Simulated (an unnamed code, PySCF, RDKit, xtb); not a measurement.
**Isomers of HfICl3, a sample narrowed down**

Which of a sample of isomers of HfICl3 is the most stable in the gas at 298.15 K, and what are its properties? The sample is small against all isomers, and the most stable one of this formula need not be in it. One structure proposed beforehand is put among the starts (marked given), to see whether the search confirms or beats it.

The funnel: GFN2-xTB relaxations, single points with a density functional, relaxations at PBE0-D4/def2-SVP, harmonic vibrations (at GFN2-xTB), and a last energy at a higher level. All values are calculated.

1 further run of the same task is left out (set aside as unsound or not needed).

## 1. Possible bonding patterns

Isomers were drawn by moving bonds and hydrogen atoms under normal valences; this is a sample, not all of them. O–O, O–halogen and N–halogen bonds and N–N–N chains are not drawn. That gives 1 candidate.

```
label                   SMILES     spin
 c998  [Cl][Hf]([Cl])([Cl])[I]  singlet
```

Candidates are built by distance geometry, with a force field where one applies, in up to four conformers (letters a to d). 6 more come from a given structure, shaken or with two atoms exchanged.

## 2. Search with GFN2-xTB

All 8 starts are relaxed the same way. One of them, c130 (given structure shaken), in full:

start.xyz reads:

```xyz
5
c130
Cl    -1.155060    -0.516710     2.303462
Cl     2.660410    -1.852164    -0.732255
Cl    -1.144079    -0.738332    -1.464342
Hf    -0.425214    -0.431200     0.207146
I     -0.135481     2.539754    -1.425882
```

Command:

```
xtb start.xyz --gfn 2 --opt
```

Output (excerpt; [...] marks lines left out):

```text
* xtb version 6.7.1
[...]
          :  # basis functions                  50          :
[...]
          :  # electrons                        32          :
[...]
          :  Hamiltonian                  GFN2-xTB          :
[...]
          :  net charge                          0          :
          :  unpaired electrons                  0          :
[...]
   *** convergence criteria satisfied after 105 iterations ***
[...]
   *** GEOMETRY OPTIMIZATION CONVERGED AFTER 18 ITERATIONS ***
[...]
   *** convergence criteria satisfied after 3 iterations ***
[...]
         ::                     SUMMARY                     ::
         :::::::::::::::::::::::::::::::::::::::::::::::::::::
         :: total energy             -19.183406691969 Eh    ::
         :: gradient norm              0.000530954282 Eh/a0 ::
         :: HOMO-LUMO gap              3.130151355773 eV    ::
         ::.................................................::
         :: SCC energy               -19.209477690734 Eh    ::
         :: -> isotropic ES            0.005142319045 Eh    ::
         :: -> anisotropic ES         -0.007284461063 Eh    ::
         :: -> anisotropic XC         -0.018549603464 Eh    ::
         :: -> dispersion             -0.006122706317 Eh    ::
         :: repulsion energy           0.026070998764 Eh    ::
         :: add. restraining           0.000000000000 Eh    ::
         :: total charge               0.000000000000 e     ::
         :::::::::::::::::::::::::::::::::::::::::::::::::::::
[...]
        16        2.0000           -0.4694500             -12.7744 (HOMO)
        17                         -0.3544191              -9.6442 (LUMO)
[...]
     #   Z          covCN         q      C6AA      α(0)
     1  17          0.731    -0.319   109.127    15.979
     2  17          0.731    -0.320   109.132    15.979
     3  17          0.731    -0.320   109.135    15.979
     4  72          2.982     1.089   133.045    24.831
     5  53          0.789    -0.130   381.117    33.702
[...]
     #   Z sym  total        # sym  WBO       # sym  WBO       # sym  WBO
 ---------------------------------------------------------------------------
     1  17      1.183 --     4      0.952
     2  17      1.182 --     4      0.952
     3  17      1.182 --     4      0.952
     4  72      3.875 --     5      1.019     1      0.952     2      0.952
                             3      0.952
     5  53      1.269 --     4      1.019
 ---------------------------------------------------------------------------
[...]
molecular dipole:
                 x           y           z       tot (Debye)
 q only:        0.066       0.836      -0.230
   full:       -0.118      -1.396       0.403       3.706
molecular quadrupole (traceless):
[...]
          | TOTAL ENERGY              -19.183406691969 Eh   |
          | GRADIENT NORM               0.000530954282 Eh/α |
          | HOMO-LUMO GAP               3.130151355773 eV   |
           -------------------------------------------------
[...]
```

## 3. The minima found

8 of the 8 relaxations converged; 5 ended on a minimum already found. 3 distinct structures remain:

```
label    start             SMILES after     spin  energy (kcal/mol)
 c765  altered  [Cl][Hf]([Cl])([Cl])[I]  singlet                0.0
 c459  altered  [Cl][Hf]([Cl])([Cl])[I]  singlet                0.0
 c551  altered  [Cl][Hf]([Cl])([Cl])[I]  triplet               66.8
```

GFN2-xTB has no spin polarisation, so it can't rank spin states and is rough for open shells.

## 4. Second filter: single points

A choice of the minima (the low ones first, few conformers of a pattern, up to a cap) and the lowest that fell apart get a single point at r2SCAN-D4/def2-SVP on the tight-binding geometry. The first, c765:

input.yaml reads:

```yaml
crystal:
  periodic: [false, false, false]
  atoms:
    - symbol: Cl
      position_ang: [0.218690, 2.147892, -0.674861]
    - symbol: Cl
      position_ang: [2.056276, -0.954407, -0.317770]
    - symbol: Cl
      position_ang: [-1.356988, -1.000786, -1.534237]
    - symbol: Hf
      position_ang: [0.022394, -0.011680, -0.044574]
    - symbol: I
      position_ang: [-0.890572, -0.254619, 2.530043]
basis:
  gaussian:
    orbitals: def2-SVP
scf:
  lower_state_search: off
hamiltonian:
  xc: r2scan
  dispersion: d4
output: {orbitals: {seedname: orbitals}}
```

Command:

```
dft run input.yaml --threads 2 --pin off --max-ram 5220MiB --events-out events.jsonl --progress --plain --runs-dir runs
```

Output (excerpt; [...] marks lines left out):

```text
Warning: RAYON_NUM_THREADS=2 ignored (pool sized by the plan → 2); use --threads N
Functional definition: r2SCAN
  name "r2SCAN"
[...]
1215 factors; their error is unknown
[...]
mean field -46973.80098207 eV, -1726.2553461051 hartree, gradient 2.4e-6 eV, S^2 0.000000; 0 other end points of the search recorded, 0 dependent functions left out
reference -46973.80100547 eV, -1726.2553469652 hartree; 44, 44 occupied and 68, 68 virtual orbitals, 1215 factors
Total energy: -46973.85485296 eV, -1726.2573258239 hartree
Checks for a lower state left out: stability, starts, cluster_reference, orbital_swaps, neighbouring_geometries, increment
```

Wall time 2.8 s (2 threads of Arm Neoverse V2, shared host); peak memory 0.16 GiB.

Relative energies in kcal/mol, each column from its lowest structure that stays in one piece:

```
label                   SMILES     spin  GFN2-xTB  r2SCAN-D4/def2-SVP
 c765  [Cl][Hf]([Cl])([Cl])[I]  singlet       0.0                 0.0
 c459  [Cl][Hf]([Cl])([Cl])[I]  singlet       0.0                 0.2
 c551  [Cl][Hf]([Cl])([Cl])[I]  triplet      66.8                91.7
```

## 5. Relaxing the best candidates

3 candidates are relaxed at PBE0-D4/def2-SVP (chosen among the lowest in one piece, with other spins of them). The first, c765:

input.yaml reads:

```yaml
crystal:
  periodic: [false, false, false]
  atoms:
    - {symbol: Cl, position_ang: [0.218690, 2.147892, -0.674861]}
    - {symbol: Cl, position_ang: [2.056276, -0.954407, -0.317770]}
    - {symbol: Cl, position_ang: [-1.356988, -1.000786, -1.534237]}
    - {symbol: Hf, position_ang: [0.022394, -0.011680, -0.044574]}
    - {symbol: I, position_ang: [-0.890572, -0.254619, 2.530043]}
basis:
  gaussian:
    orbitals: def2-SVP
hamiltonian:
  xc: pbe0
  dispersion: d4
scf:
  lower_state_search: "off"
relax:
  f_tol: 0.006
```

Command:

```
dft run input.yaml --threads 2 --pin off --max-ram 5220MiB --events-out events.jsonl --progress --plain --runs-dir runs
```

Output (excerpt; [...] marks lines left out):

```text
Warning: RAYON_NUM_THREADS=2 ignored (pool sized by the plan → 2); use --threads N
[...]
Functional definition: PBE0
  name "PBE0"
[...]
1231 factors; integrals over basis functions are off by at most 2.5e-4 eV
[...]
mean field -46959.82433477 eV, -1725.7417137908 hartree, gradient 7.7e-7 eV, S^2 0.000000; 0 other end points of the search recorded, 0 dependent functions left out
[...]
reference -46959.82438533 eV, -1725.7417156488 hartree; 44, 44 occupied and 68, 68 virtual orbitals, 1231 factors
relax step   1: F+E_penalty+E_count = -46960.02979894 eV  Δ(F+E_penalty+E_count) = +0.000e0 eV  max|allowed force component| = 1.526e0 eV/Å  Δτ_max = 0.0000 Å  (15 SCF iters, accepted)
[...]
relax step   4: F+E_penalty+E_count = -46960.17601228 eV  Δ(F+E_penalty+E_count) = -3.201e-4 eV  max|allowed force component| = 8.630e-3 eV/Å  Δτ_max = 0.0078 Å  (21 SCF iters, accepted)
[...]
relax step   5: F+E_penalty+E_count = -46960.17601779 eV  Δ(F+E_penalty+E_count) = -5.510e-6 eV  max|allowed force component| = 5.181e-3 eV/Å  Δτ_max = 0.0021 Å  (22 SCF iters, accepted)
Total energy: -46960.17606820 eV, -1725.7546397557 hartree
Atom 0 at     0.199514     2.245726    -0.625695 Å, force    -0.000079    -0.000595     0.000239 eV/Å
Atom 1 at     2.127286    -1.008083    -0.249904 Å, force    -0.000523     0.000223     0.000129 eV/Å
Atom 2 at    -1.453519    -1.056207    -1.525436 Å, force     0.000323     0.000241     0.000437 eV/Å
Atom 3 at     0.035755    -0.008036    -0.080948 Å, force    -0.001558    -0.000366     0.004376 eV/Å
Atom 4 at    -0.859236    -0.246998     2.440584 Å, force     0.001837     0.000496    -0.005181 eV/Å
Dipole moment:    -0.017543    -0.004883     0.049435 e Å
Checks for a lower state left out: stability, starts, cluster_reference, orbital_swaps, neighbouring_geometries, increment
```

Wall time 14 s (2 threads of Arm Neoverse V2, shared host); peak memory 0.26 GiB.

Energy change by step (eV): 0.0000, -0.1311, -0.1459, -0.1462, -0.1462.

After the run. Bond lengths: Cl1–Hf4 2.324 Å, Cl2–Hf4 2.324 Å, Cl3–Hf4 2.324 Å, Hf4–I5 2.686 Å. Angles: Cl1–Hf4–Cl2 109.7°, Cl1–Hf4–Cl3 109.7°, Cl1–Hf4–I5 109.3°, Cl2–Hf4–Cl3 109.7°, Cl2–Hf4–I5 109.3°, Cl3–Hf4–I5 109.3°.

## 6. After refinement

```
label     spin  r2SCAN-D4/def2-SVP (kcal/mol)  PBE0-D4/def2-SVP, relaxed (kcal/mol)     time                  note
 c459  singlet                            0.2                                   0.0     14 s  same minimum as c765
 c765  singlet                            0.0                                   0.0     14 s                      
 c551  triplet                           91.7                                  77.6  3.3 min
```

c459: Bond lengths: Cl1–Hf4 2.324 Å, Cl2–Hf4 2.324 Å, Cl3–Hf4 2.324 Å, Hf4–I5 2.686 Å. Angles: Cl1–Hf4–Cl2 109.7°, Cl1–Hf4–Cl3 109.7°, Cl1–Hf4–I5 109.2°, Cl2–Hf4–Cl3 109.7°, Cl2–Hf4–I5 109.2°, Cl3–Hf4–I5 109.2°.

c765: Bond lengths: Cl1–Hf4 2.324 Å, Cl2–Hf4 2.324 Å, Cl3–Hf4 2.324 Å, Hf4–I5 2.686 Å. Angles: Cl1–Hf4–Cl2 109.7°, Cl1–Hf4–Cl3 109.7°, Cl1–Hf4–I5 109.3°, Cl2–Hf4–Cl3 109.7°, Cl2–Hf4–I5 109.3°, Cl3–Hf4–I5 109.3°.

c551: Bond lengths: Cl1–Hf4 2.334 Å, Cl2–Hf4 2.334 Å, Cl3–Hf4 2.502 Å, Hf4–I5 2.920 Å. Angles: Cl1–Hf4–Cl2 115.7°, Cl1–Hf4–Cl3 116.8°, Cl1–Hf4–I5 116.8°, Cl2–Hf4–Cl3 116.8°, Cl2–Hf4–I5 116.6°, Cl3–Hf4–I5 64.5°.

## 7. Vibrations and thermal terms

The lowest few in one piece go on as finalists. In this search the thermal terms come from GFN2-xTB at its own nearest minimum. The first, c765:

start.xyz reads:

```xyz
5
c765
Cl     0.199514     2.245726    -0.625695
Cl     2.127286    -1.008083    -0.249904
Cl    -1.453519    -1.056207    -1.525436
Hf     0.035755    -0.008036    -0.080948
I     -0.859236    -0.246998     2.440584
```

Command:

```
xtb start.xyz --gfn 2 --ohess tight
```

Output (excerpt; [...] marks lines left out):

```text
* xtb version 6.7.1
[...]
          :  # basis functions                  50          :
[...]
          :  # electrons                        32          :
[...]
          :  Hamiltonian                  GFN2-xTB          :
[...]
          :  net charge                          0          :
          :  unpaired electrons                  0          :
[...]
   *** convergence criteria satisfied after 35 iterations ***
[...]
   *** GEOMETRY OPTIMIZATION CONVERGED AFTER 9 ITERATIONS ***
[...]
   *** convergence criteria satisfied after 3 iterations ***
[...]
         ::                     SUMMARY                     ::
         :::::::::::::::::::::::::::::::::::::::::::::::::::::
         :: total energy             -19.183408191144 Eh    ::
         :: gradient norm              0.000181603800 Eh/a0 ::
         :: HOMO-LUMO gap              3.129360307953 eV    ::
         ::.................................................::
         :: SCC energy               -19.209465115725 Eh    ::
         :: -> isotropic ES            0.005111162754 Eh    ::
         :: -> anisotropic ES         -0.007301637741 Eh    ::
         :: -> anisotropic XC         -0.018570962162 Eh    ::
         :: -> dispersion             -0.006122970207 Eh    ::
         :: repulsion energy           0.026056924581 Eh    ::
         :: add. restraining           0.000000000000 Eh    ::
         :: total charge              -0.000000000000 e     ::
         :::::::::::::::::::::::::::::::::::::::::::::::::::::
[...]
        16        2.0000           -0.4694105             -12.7733 (HOMO)
        17                         -0.3544086              -9.6439 (LUMO)
[...]
     #   Z          covCN         q      C6AA      α(0)
     1  17          0.731    -0.319   109.130    15.979
     2  17          0.731    -0.319   109.130    15.979
     3  17          0.731    -0.319   109.130    15.979
     4  72          2.982     1.089   133.042    24.830
     5  53          0.789    -0.130   381.133    33.703
[...]
          | TOTAL ENERGY              -19.183408191145 Eh   |
          | TOTAL ENTHALPY            -19.170579770239 Eh   |
          | TOTAL FREE ENERGY         -19.218375818449 Eh   |
          | GRADIENT NORM               0.000181644046 Eh/α |
[...]
```

## 8. Zero-point energy and free-energy terms

As xtb prints them, at 298.15 K, with its own treatment of low modes:

```
label                     SMILES     spin  lowest mode (cm⁻¹)  zero-point (kcal/mol)  G − E (kcal/mol)
 c765    [Cl][Hf]([Cl])([Cl])[I]  singlet                  36                    1.9             -21.9
 c551  [Cl][Hf]([Cl])([Cl])[I] ‡  triplet                 12i                    1.8             -22.9
```

‡ marks the bonded skeleton alone, with all bonds drawn single: no Lewis structure was assigned that passes a check against the bond lengths.

c551 keeps an imaginary mode, a small one that points to a nearly free motion; the harmonic terms are rough for it.

## 9. The final energy

Each finalist gets a single point at CCSD(T)/def2-SVP + MP2/def2-TZVPP - MP2/def2-SVP.

c765, CCSD(T)/def2-SVP:

input.yaml reads:

```yaml
crystal:
  periodic: [false, false, false]
  atoms:
    - {symbol: Cl, position_ang: [0.199514, 2.245726, -0.625695]}
    - {symbol: Cl, position_ang: [2.127286, -1.008083, -0.249904]}
    - {symbol: Cl, position_ang: [-1.453519, -1.056207, -1.525436]}
    - {symbol: Hf, position_ang: [0.035755, -0.008036, -0.080948]}
    - {symbol: I, position_ang: [-0.859236, -0.246998, 2.440584]}
basis:
  gaussian:
    orbitals: def2-SVP
correlation:
  method: ccsd_t
  frozen_orbitals: {Hf: 0, I: 4, Cl: 5}
```

Command:

```
dft run input.yaml --threads 2 --pin off --max-ram 5220MiB --events-out events.jsonl --progress --plain --runs-dir runs
```

Output (excerpt; [...] marks lines left out):

```text
Warning: RAYON_NUM_THREADS=2 ignored (pool sized by the plan → 2); use --threads N
Functional definition: HF
  name "HF"
[...]
1132 factors; integrals over basis functions are off by at most 7.0e-4 eV
[...]
mean field -46872.15281612 eV, -1722.5198449063 hartree, gradient 1.7e-6 eV, S^2 0.000000; 0 other end points of the search recorded, 0 dependent functions left out
19 core orbitals not correlated: weight in the atoms' cores, before any rotation towards them, 1.000 or more for the frozen orbitals, at most 0.000 for the correlated occupied ones
reference -46872.15281612 eV, -1722.5198449063 hartree; 25, 25 occupied and 68, 68 virtual orbitals, 1132 factors
second order -19.85638059 eV of doubles, -0.00000000 eV of singles
cycle   1  -20.11443064 eV  change   -2.6e-1 eV  update   1.5e-1
[...]
cycle   9  -20.68632262 eV  change   -5.3e-5 eV  update   2.8e-5
perturbative correction -0.66161590 eV, -0.0243139359 hartree
Total energy: -46893.50075465 eV, -1723.3043671768 hartree
```

It took 7.2 s on 2 threads of Arm Neoverse V2, shared host; peak memory 0.46 GiB.

## 10. c765 at MP2/def2-TZVPP

input.yaml reads:

```yaml
crystal:
  periodic: [false, false, false]
  atoms:
    - symbol: Cl
      position_ang: [0.199514, 2.245726, -0.625695]
    - symbol: Cl
      position_ang: [2.127286, -1.008083, -0.249904]
    - symbol: Cl
      position_ang: [-1.453519, -1.056207, -1.525436]
    - symbol: Hf
      position_ang: [0.035755, -0.008036, -0.080948]
    - symbol: I
      position_ang: [-0.859236, -0.246998, 2.440584]
basis:
  gaussian: {orbitals: def2-TZVPP}
correlation: {method: mp2, frozen_orbitals: {Hf: 0, I: 4, Cl: 5}}
```

Command:

```
dft run input.yaml --threads 2 --pin off --max-ram 5220MiB --events-out events.jsonl --progress --plain --runs-dir runs
```

Output:

```text
Warning: RAYON_NUM_THREADS=2 ignored (pool sized by the plan → 2); use --threads N
Functional definition: HF
  name "HF"
  exchange = exact_x
  correlation = 0
1595 factors; integrals over basis functions are off by at most 9.1e-4 eV
mean field evaluation 1: about -46882.6583 eV, gradient 3.0e1 eV
mean field evaluation 2: about -46882.8032 eV, gradient 3.1e1 eV
mean field evaluation 4: about -46885.7259 eV, gradient 2.5e0 eV
mean field evaluation 8: about -46885.7626 eV, gradient 2.8e-1 eV
mean field evaluation 16: about -46885.7631 eV, gradient 2.6e-6 eV
mean field -46885.76309469 eV, -1723.0200134182 hartree, gradient 2.6e-6 eV, S^2 0.000000; 0 other end points of the search recorded, 0 dependent functions left out
19 core orbitals not correlated: weight in the atoms' cores, before any rotation towards them, 1.000 or more for the frozen orbitals, at most 0.000 for the correlated occupied ones
reference -46885.76309469 eV, -1723.0200134182 hartree; 25, 25 occupied and 188, 188 virtual orbitals, 1595 factors
second order -37.38181985 eV of doubles, -0.00000000 eV of singles
Total energy: -46923.14491454 eV, -1724.3937699593 hartree
```

It took 6.3 s on 2 threads of Arm Neoverse V2, shared host; peak memory 0.66 GiB.

## 11. c551 at CCSD(T)/def2-SVP

input.yaml reads:

```yaml
crystal:
  periodic: [false, false, false]
  atoms:
    - {symbol: Cl, position_ang: [-0.701461, -0.139537, 2.542787]}
    - {symbol: Cl, position_ang: [2.028916, -1.539438, 0.050862]}
    - {symbol: Cl, position_ang: [-1.650076, -0.452394, -1.453223]}
    - {symbol: Hf, position_ang: [0.078928, -0.292266, 0.348606]}
    - {symbol: I, position_ang: [-0.221134, 2.083722, -1.321673]}
basis:
  gaussian:
    orbitals: def2-SVP
magnetization:
  spin_polarized: true
  initial_magnetization: 2
correlation:
  method: ccsd_t
  frozen_orbitals: {Hf: 0, I: 4, Cl: 5}
scf:
  omitted_lower_state_checks: [cluster_reference]
```

Command:

```
dft run input.yaml --threads 2 --pin off --max-ram 5220MiB --events-out events.jsonl --progress --plain --runs-dir runs
```

Output (excerpt; [...] marks lines left out):

```text
Warning: RAYON_NUM_THREADS=2 ignored (pool sized by the plan → 2); use --threads N
Functional definition: HF
  name "HF"
[...]
1133 factors; integrals over basis functions are off by at most 8.6e-4 eV
[...]
mean field -46869.18313075 eV, -1722.4107109816 hartree, gradient 9.2e-6 eV, S^2 2.013568; 8 other end points of the search recorded, 0 dependent functions left out
19 core orbitals not correlated: weight in the atoms' cores, before any rotation towards them, 1.000 or more for the frozen orbitals, at most 0.000 for the correlated occupied ones
reference -46869.18313075 eV, -1722.4107109816 hartree; 26, 24 occupied and 67, 69 virtual orbitals, 1133 factors
second order -18.92253461 eV of doubles, -0.00000000 eV of singles
cycle   1  -19.54639724 eV  change   -6.2e-1 eV  update   1.3e-1
[...]
cycle  13  -20.09786706 eV  change   -9.1e-6 eV  update   4.9e-5
perturbative correction -0.57005612 eV, -0.0209491758 hartree
Total energy: -46889.85105392 eV, -1723.1702431491 hartree
Checks for a lower state left out: cluster_reference
```

Wall time 80 s (2 threads of Arm Neoverse V2, shared host); peak memory 1.4 GiB.

## 12. The ranking

Energies in kcal/mol from c765; G adds the thermal terms to the CCSD(T)/def2-SVP + MP2/def2-TZVPP - MP2/def2-SVP energy. The columns left of the relaxed level are at the tight-binding geometries.

```
label                     SMILES     spin  r2SCAN-D4/def2-SVP  PBE0-D4/def2-SVP  HF/def2-SVP  MP2/def2-SVP  CCSD(T)/def2-SVP + MP2/def2-TZVPP - MP2/def2-SVP     G  share at equilibrium     T1
 c765    [Cl][Hf]([Cl])([Cl])[I]  singlet                 0.0               0.0          0.0           0.0                                               0.0   0.0               100.0 %  0.014
 c551  [Cl][Hf]([Cl])([Cl])[I] ‡  triplet                91.7              77.6         68.5          90.0                                              85.7  84.7               < 0.1 %  0.018
```

‡ marks the bonded skeleton alone, with all bonds drawn single: no Lewis structure was assigned that passes a check against the bond lengths.

Lowest found: c765, `[Cl][Hf]([Cl])([Cl])[I]`, a singlet. Bond lengths: Cl1–Hf4 2.324 Å, Cl2–Hf4 2.324 Å, Cl3–Hf4 2.324 Å, Hf4–I5 2.686 Å. Angles: Cl1–Hf4–Cl2 109.7°, Cl1–Hf4–Cl3 109.7°, Cl1–Hf4–I5 109.3°, Cl2–Hf4–Cl3 109.7°, Cl2–Hf4–I5 109.3°, Cl3–Hf4–I5 109.3°.

```xyz
5

Cl    0.1995    2.2457   -0.6257
Cl    2.1273   -1.0081   -0.2499
Cl   -1.4535   -1.0562   -1.5254
Hf    0.0358   -0.0080   -0.0809
I    -0.8592   -0.2470    2.4406
```

(Continued in part 2 of 2.)
